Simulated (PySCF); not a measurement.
# GeH4 (germane) at M06-L/def2-TZVP

What is the vertical ionisation energy of GeH4 (germane) at M06-L/def2-TZVP? 

The calculation is run with PySCF 2.14.0.

3 further runs of the same task are left out: 3 set aside as unsound or not needed. Runs told in other sessions of the task aren't counted.

## Step 1: The structure to begin with

GeH4 has 5 atoms, charge 0, and is taken as a singlet. SMILES: `[GeH4]`. The shape is that of a PBE0-D4/def2-TZVP optimisation.

Bond lengths: Ge1–H2 1.534 Å, Ge1–H3 1.534 Å, Ge1–H4 1.534 Å, Ge1–H5 1.534 Å. Angles: H2–Ge1–H3 109.5°, H2–Ge1–H4 109.5°, H2–Ge1–H5 109.5°, H3–Ge1–H4 109.5°, H3–Ge1–H5 109.5°, H4–Ge1–H5 109.5°.

## Step 2: The energy at M06-L/def2-TZVP

The input, input.py:

```python
from pyscf import gto, dft

mol = gto.Mole()
mol.atom = '''
Ge     0.000100     0.000100     0.000000
H      1.148100    -0.756300     0.680600
H     -1.238800    -0.030000     0.904200
H     -0.329200    -0.669100    -1.340600
H      0.419800     1.455400    -0.244100
'''
mol.max_memory = 1860
mol.verbose = 3
mol.basis = 'def2-tzvp'
mol.build()

calc0 = dft.RKS(mol)
calc0.xc = 'm06-l'
calc0.grids.level = 5
calc0.conv_tol = 1e-10
calc0.kernel()
if not calc0.converged:
    calc0 = calc0.newton().run(calc0.mo_coeff, calc0.mo_occ)

energy = calc0.e_tot
print('E(%s) = %.9f' % ('M06-L', energy))
```

The run is started by

```bash
$ OMP_NUM_THREADS=1 python input.py
```

Standard output:

```text
converged SCF energy = -2079.33689435022
E(M06-L) = -2079.336894350
```

Run time: 15 s. Hardware: 1 thread of Arm Neoverse V1, shared host; peak memory 0.37 GiB.

## Step 3: The doublet cation, same level

The input, job.py:

```python
from pyscf import gto, dft

mol = gto.Mole()
mol.atom = [
    ('Ge', (0.000100, 0.000100, -0.000000)),
    ('H', (1.148100, -0.756300, 0.680600)),
    ('H', (-1.238800, -0.030000, 0.904200)),
    ('H', (-0.329200, -0.669100, -1.340600)),
    ('H', (0.419800, 1.455400, -0.244100)),
]
mol.verbose = 3
mol.max_memory = 1860
mol.basis = 'def2-tzvp'
mol.spin = 1
mol.charge = 1
mol.build()

calc0 = dft.UKS(mol)
calc0.xc = 'm06-l'
calc0.grids.level = 5
calc0.conv_tol = 1e-10
calc0.kernel()
if not calc0.converged:
    calc0 = calc0.newton().run(calc0.mo_coeff, calc0.mo_occ)

e_final = calc0.e_tot
print('E(%s) = %.9f' % ('M06-L', e_final))
```

The run is started by

```bash
$ OMP_NUM_THREADS=1 python job.py
```

Standard output:

```text
WARN: HOMO -0.345096318117994 >= LUMO -0.345096318117992

WARN: HOMO -0.571826530220491 >= LUMO -0.570943168580809

SCF not converged.
SCF energy = -2078.89403937307 after 50 cycles  <S^2> = 0.75583883  2S+1 = 2.0058303
converged SCF energy = -2078.89403938102  <S^2> = 0.75583883  2S+1 = 2.0058303
E(M06-L) = -2078.894039381
```

Run time: 73 s. Hardware: 1 thread of Arm Neoverse V1, shared host; peak memory 0.6 GiB.

## Step 4: What came out

At M06-L/def2-TZVP:

| quantity | value |
| --- | --- |
| singlet GeH4: total energy | -2079.33689 Eh |
| singlet GeH4: dipole moment | 0.00 D |
| singlet GeH4: HOMO energy | -8.61 eV |
| singlet GeH4: LUMO energy | 1.07 eV |
| singlet GeH4: HOMO–LUMO gap | 9.68 eV |
| doublet cation: total energy | -2078.89404 Eh |
| doublet cation: HOMO energy (highest over α and β) | -15.76 eV |
| doublet cation: LUMO energy (lowest over α and β) | -15.54 eV |
| doublet cation: ⟨S²⟩ | 0.756 |
| vertical ionisation energy (to the doublet cation) | 12.051 eV |

What this shows: Removing an electron at fixed nuclei costs 12.05 eV (1163 kJ/mol). −ε(HOMO) before ionisation, 8.61 eV, is 3.44 eV below this ionisation energy. Mulliken charges (doublet cation) run from +0.16 on H2 to +0.34 on Ge1.
